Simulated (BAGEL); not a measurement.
# singlet CH2F3Si+: a chain of runs

Aim: a single-point energy (singlet CH2F3Si+, HF/def2-SV(P)), then a single-point energy (doublet CH2F3Si, NEVPT2(3,3)/def2-SV(P)), then the energy (doublet CH2F3Si, CASPT2(3,3)/def2-SV(P)) of CH2F3Si. 

Program for the calculation: BAGEL 1.2.2.

## Step 1: The structure to begin with

CH2F3Si+ has 7 atoms, charge +1, and is taken as a singlet. SMILES of the parent species: `[CH2][Si](F)(F)F`. The C1–H6 distance was set to 2.060 Å, away from the relaxed value. That shape belongs to the parent species and isn't relaxed for this state. At this shape a bond of the SMILES string is far longer than usual.

Bond lengths: C1–Si2 1.812 Å, Si2–F3 1.577 Å, Si2–F4 1.578 Å, Si2–F5 1.577 Å, C1–H7 1.084 Å. Angles: C1–Si2–F3 111.1°, C1–Si2–F4 112.7°, C1–Si2–F5 111.2°, F3–Si2–F4 106.8°, F3–Si2–F5 108.2°, F4–Si2–F5 106.7°, Si2–C1–H7 122.2°.

## Step 2: A single-point energy at HF/def2-SV(P) (density fitting with svp-jkfit) (run 1)

input.json reads:

```json
{ "bagel": [

{
  "title": "molecule",
  "basis": "def2-sv_p_.json",
  "df_basis": "svp-jkfit",
  "geometry": [
    { "atom": "C", "xyz": [     0.46034673,     0.39427813,     1.81919588 ] },
    { "atom": "Si", "xyz": [     2.60461897,    -0.85785440,    -0.53729260 ] },
    { "atom": "F", "xyz": [     1.78542269,    -0.02750874,    -3.27871829 ] },
    { "atom": "F", "xyz": [     2.70382959,    -3.83814147,    -0.53275726 ] },
    { "atom": "F", "xyz": [     5.39007527,     0.09116606,    -0.07071922 ] },
    { "atom": "H", "xyz": [    -3.27130489,     1.16444924,     1.02460950 ] },
    { "atom": "H", "xyz": [     1.04880745,     0.75597171,     3.74785036 ] }
  ]
},

{
  "title": "hf",
  "charge": 1
},

{
  "title": "print",
  "file": "orbitals.molden",
  "orbitals": true
}

]}
```

The basis set def2-SV(P) is read from a file made from the Basis Set Exchange's data (not shown).

The run is started by

```console
BAGEL_NUM_THREADS=1 BAGEL input.json > input.out
```

What it wrote:

```text
* using 1 threads per process

  ===============================================================
  ===============================================================

  *** Geometry ***

  { "atom" : "C", "xyz" : [      0.460347,      0.394278,      1.819196 ] },
  { "atom" : "Si", "xyz" : [      2.604619,     -0.857854,     -0.537293 ] },
  { "atom" : "F", "xyz" : [      1.785423,     -0.027509,     -3.278718 ] },
  { "atom" : "F", "xyz" : [      2.703830,     -3.838141,     -0.532757 ] },
  { "atom" : "F", "xyz" : [      5.390075,      0.091166,     -0.070719 ] },
  { "atom" : "H", "xyz" : [     -3.271305,      1.164449,      1.024609 ] },
  { "atom" : "H", "xyz" : [      1.048807,      0.755972,      3.747850 ] },

  Number of auxiliary basis functions:      470

  Since a DF basis is specified, we compute 2- and 3-index integrals:
    o Being stored without compression. Storage requirement is 0.023 GB

  Number of basis functions:       78
  Number of electrons      :       49

    * METHOD: MOLECULE                             0.21

  *** RHF ***

  === Nuclear Repulsion ===
   250.0014023987

      * DIIS with orbital gradients will be used.

  === RHF iteration (def2-sv_p_.json) ===
      0       -625.20412280          0.02616231           0.06
      1       -625.40741779          0.01727459           0.06
      2       -625.53471678          0.00121917           0.06
      3       -625.53611753          0.00025474           0.06
      4       -625.53617499          0.00008228           0.06
      5       -625.53618109          0.00002776           0.06
      6       -625.53618175          0.00001004           0.06
      7       -625.53618184          0.00000271           0.06
      8       -625.53618185          0.00000109           0.06
      9       -625.53618185          0.00000070           0.06
     10       -625.53618185          0.00000048           0.06
     11       -625.53618185          0.00000026           0.06
     12       -625.53618185          0.00000010           0.06
     13       -625.53618185          0.00000004           0.06
     14       -625.53618185          0.00000002           0.06
     15       -625.53618185          0.00000001           0.06
    * SCF iteration converged.

    * Permanent dipole moment:
           (    3.381993,    -1.616482,    -2.542829) a.u.

    * METHOD: HF                                   1.05

    * METHOD: PRINT                                0.02

  ===============================================================
```

Run time: 1.4 s. Hardware: 1 thread of Arm Neoverse V1, shared host; peak memory 0.14 GiB.

## Step 3: Doublet neutral CH2F3Si: the energy at NEVPT2(3,3)/def2-SV(P) (density fitting with svp-jkfit) (run 2)

calc.json reads:

```json
{ "bagel" : [

{
  "title" : "molecule",
  "basis" : "def2-sv_p_.json",
  "df_basis" : "svp-jkfit",
  "geometry" : [
    { "atom" : "C", "xyz" : [     0.46034673,     0.39427813,     1.81919588 ] },
    { "atom" : "Si", "xyz" : [     2.60461897,    -0.85785440,    -0.53729260 ] },
    { "atom" : "F", "xyz" : [     1.78542269,    -0.02750874,    -3.27871829 ] },
    { "atom" : "F", "xyz" : [     2.70382959,    -3.83814147,    -0.53275726 ] },
    { "atom" : "F", "xyz" : [     5.39007527,     0.09116606,    -0.07071922 ] },
    { "atom" : "H", "xyz" : [    -3.27130489,     1.16444924,     1.02460950 ] },
    { "atom" : "H", "xyz" : [     1.04880745,     0.75597171,     3.74785036 ] }
  ]
},

{
  "title" : "hf",
  "charge" : 1
},

{
  "title" : "casscf",
  "nstate" : 1,
  "nact" : 3,
  "nclosed" : 23,
  "nspin" : 1,
  "active" : [24, 25, 26],
  "maxiter" : 200,
  "natocc" : "true"
},

{
  "title" : "nevpt2",
  "nstate" : 1,
  "nact" : 3,
  "nclosed" : 23,
  "nspin" : 1,
  "active" : [24, 25, 26],
  "maxiter" : 200,
  "natocc" : "true",
  "ncore" : 9
},

{
  "title" : "print",
  "file" : "orbitals.molden",
  "orbitals" : "true"
}

]}
```

The basis set def2-SV(P) is read from a file made from the Basis Set Exchange's data (not shown).

The run is started by

```console
BAGEL_NUM_THREADS=1 BAGEL calc.json > calc.out
```

What it wrote:

```text
* using 1 threads per process

  ===============================================================
  ===============================================================

  *** Geometry ***

  { "atom" : "C", "xyz" : [      0.460347,      0.394278,      1.819196 ] },
  { "atom" : "Si", "xyz" : [      2.604619,     -0.857854,     -0.537293 ] },
  { "atom" : "F", "xyz" : [      1.785423,     -0.027509,     -3.278718 ] },
  { "atom" : "F", "xyz" : [      2.703830,     -3.838141,     -0.532757 ] },
  { "atom" : "F", "xyz" : [      5.390075,      0.091166,     -0.070719 ] },
  { "atom" : "H", "xyz" : [     -3.271305,      1.164449,      1.024609 ] },
  { "atom" : "H", "xyz" : [      1.048807,      0.755972,      3.747850 ] },

  Number of auxiliary basis functions:      470

[... 21 lines left out ...]
    * SCF iteration converged.
[... 1 line left out ...]
    * Permanent dipole moment:
[... 28 lines left out ...]
    * Second-order optimization converged. *
[... 11 lines left out ...]
     * ci vector, state   0, <S^2> = 0.7500
       2a.    -0.9091728423
       .a2    -0.3447408969
       aba     0.1906951597
       aab     0.0953485888
       baa     0.0953465709

    * METHOD: CASSCF                               2.86

    * freezing 9 orbitals

  === DF-NEVPT2 calculation ===

    * 3-index integral transformation done
    * assembly done

      NEVPT2 correlation energy:   -0.7196605207      0.19

          (+0)     -0.6540104952
          (+0)'    -0.0154359045
          (+1)     -0.0092994275
          (+1)'    -0.0001735241
          (+2)     -0.0002059496
          (-1)     -0.0331695353
          (-1)'    -0.0022328007
          (-2)     -0.0051328839

      NEVPT2 total energy:       -626.6880388124

    * METHOD: NEVPT2                               0.30

    * METHOD: PRINT                                0.02

  ===============================================================
```

It took 4.8 s on 1 thread of Arm Neoverse V1, shared host; peak memory 0.14 GiB.

## Step 4: Doublet neutral CH2F3Si: a single-point energy at CASPT2(3,3)/def2-SV(P) (density fitting with svp-jkfit) (run 3)

input.json reads:

```json
{ "bagel": [

{
  "title": "molecule",
  "basis": "def2-sv_p_.json",
  "df_basis": "svp-jkfit",
  "angstrom": "false",
  "geometry": [
    { "atom": "C", "xyz": [  0.46034673,  0.39427813,  1.81919588 ] },
    { "atom": "Si", "xyz": [  2.60461897, -0.85785440, -0.53729260 ] },
    { "atom": "F", "xyz": [  1.78542269, -0.02750874, -3.27871829 ] },
    { "atom": "F", "xyz": [  2.70382959, -3.83814147, -0.53275726 ] },
    { "atom": "F", "xyz": [  5.39007527,  0.09116606, -0.07071922 ] },
    { "atom": "H", "xyz": [ -3.27130489,  1.16444924,  1.02460950 ] },
    { "atom": "H", "xyz": [  1.04880745,  0.75597171,  3.74785036 ] }
  ]
},
{ "title": "hf", "charge": 1 },
{ "title": "casscf", "nstate": 1, "nact": 3, "nclosed": 23, "nspin": 1, "active": [24, 25, 26], "maxiter": 200, "natocc": "true" },
{ "title": "print", "file": "orbitals.molden", "orbitals": "true" },
{ "title": "smith", "method": "caspt2", "ms": "true", "xms": "true", "sssr": "true", "shift": 0.2, "shift_imag": "true", "ncore": 9 }

]}
```

The basis set def2-SV(P) is read from a file made from the Basis Set Exchange's data (not shown).

The run is started by

```console
BAGEL_NUM_THREADS=1 BAGEL input.json > input.out
```

What it wrote:

```text
* using 1 threads per process

  ===============================================================
  ===============================================================

  *** Geometry ***

  { "atom" : "C", "xyz" : [      0.460347,      0.394278,      1.819196 ] },
  { "atom" : "Si", "xyz" : [      2.604619,     -0.857854,     -0.537293 ] },
  { "atom" : "F", "xyz" : [      1.785423,     -0.027509,     -3.278718 ] },
  { "atom" : "F", "xyz" : [      2.703830,     -3.838141,     -0.532757 ] },
  { "atom" : "F", "xyz" : [      5.390075,      0.091166,     -0.070719 ] },
  { "atom" : "H", "xyz" : [     -3.271305,      1.164449,      1.024609 ] },
  { "atom" : "H", "xyz" : [      1.048807,      0.755972,      3.747850 ] },

  Number of auxiliary basis functions:      470

[... 21 lines left out ...]
    * SCF iteration converged.
[... 1 line left out ...]
    * Permanent dipole moment:
[... 28 lines left out ...]
    * Second-order optimization converged. *
[... 11 lines left out ...]
     * ci vector, state   0, <S^2> = 0.7500
[... 19 lines left out ...]
    * Zeroth order energy : state  0       -0.8344194391
[... 4 lines left out ...]
       #      aibj      arbs      arbi      airj      risj      airs      arst      rist         Etot      error   time
[... 2 lines left out ...]
       0  -0.65289  -0.00683  -0.03607  -0.01034  -0.00032  -0.01533  -0.00268  -0.00022   -0.7246665  0.0007661   0.11
       1  -0.65292  -0.00686  -0.03615  -0.01036  -0.00033  -0.01544  -0.00271  -0.00023   -0.7249911  0.0000933   0.09
       2  -0.65292  -0.00686  -0.03615  -0.01036  -0.00033  -0.01544  -0.00271  -0.00023   -0.7249966  0.0000126   0.09
       3  -0.65292  -0.00686  -0.03615  -0.01036  -0.00033  -0.01544  -0.00271  -0.00023   -0.7249967  0.0000019   0.10
       4  -0.65292  -0.00686  -0.03615  -0.01036  -0.00033  -0.01544  -0.00271  -0.00023   -0.7249967  0.0000002   0.10

      ------------------------------------------------------------------------------------------------------------------

    * CASPT2 energy : state  0     -626.6955818903
        w/o shift correction       -626.6933750118
        reference weight              0.8498079494

    * METHOD: SMITH                                0.73

  ===============================================================
```

Run time: 5.1 s. Hardware: 1 thread of Arm Neoverse V1, shared host; peak memory 0.2 GiB.

## Step 5: Summary of results

| quantity | value |
| --- | --- |
| run 1, HF/def2-SV(P): total energy | -625.53618 Eh |
| run 1, HF/def2-SV(P): HOMO energy | -19.99 eV |
| run 1, HF/def2-SV(P): LUMO energy | -7.95 eV |
| run 1, HF/def2-SV(P): HOMO–LUMO gap | 12.03 eV |
| doublet neutral CH2F3Si, run 2: total energy | -626.68804 Eh |
| doublet neutral CH2F3Si, run 3: total energy | -626.69558 Eh |
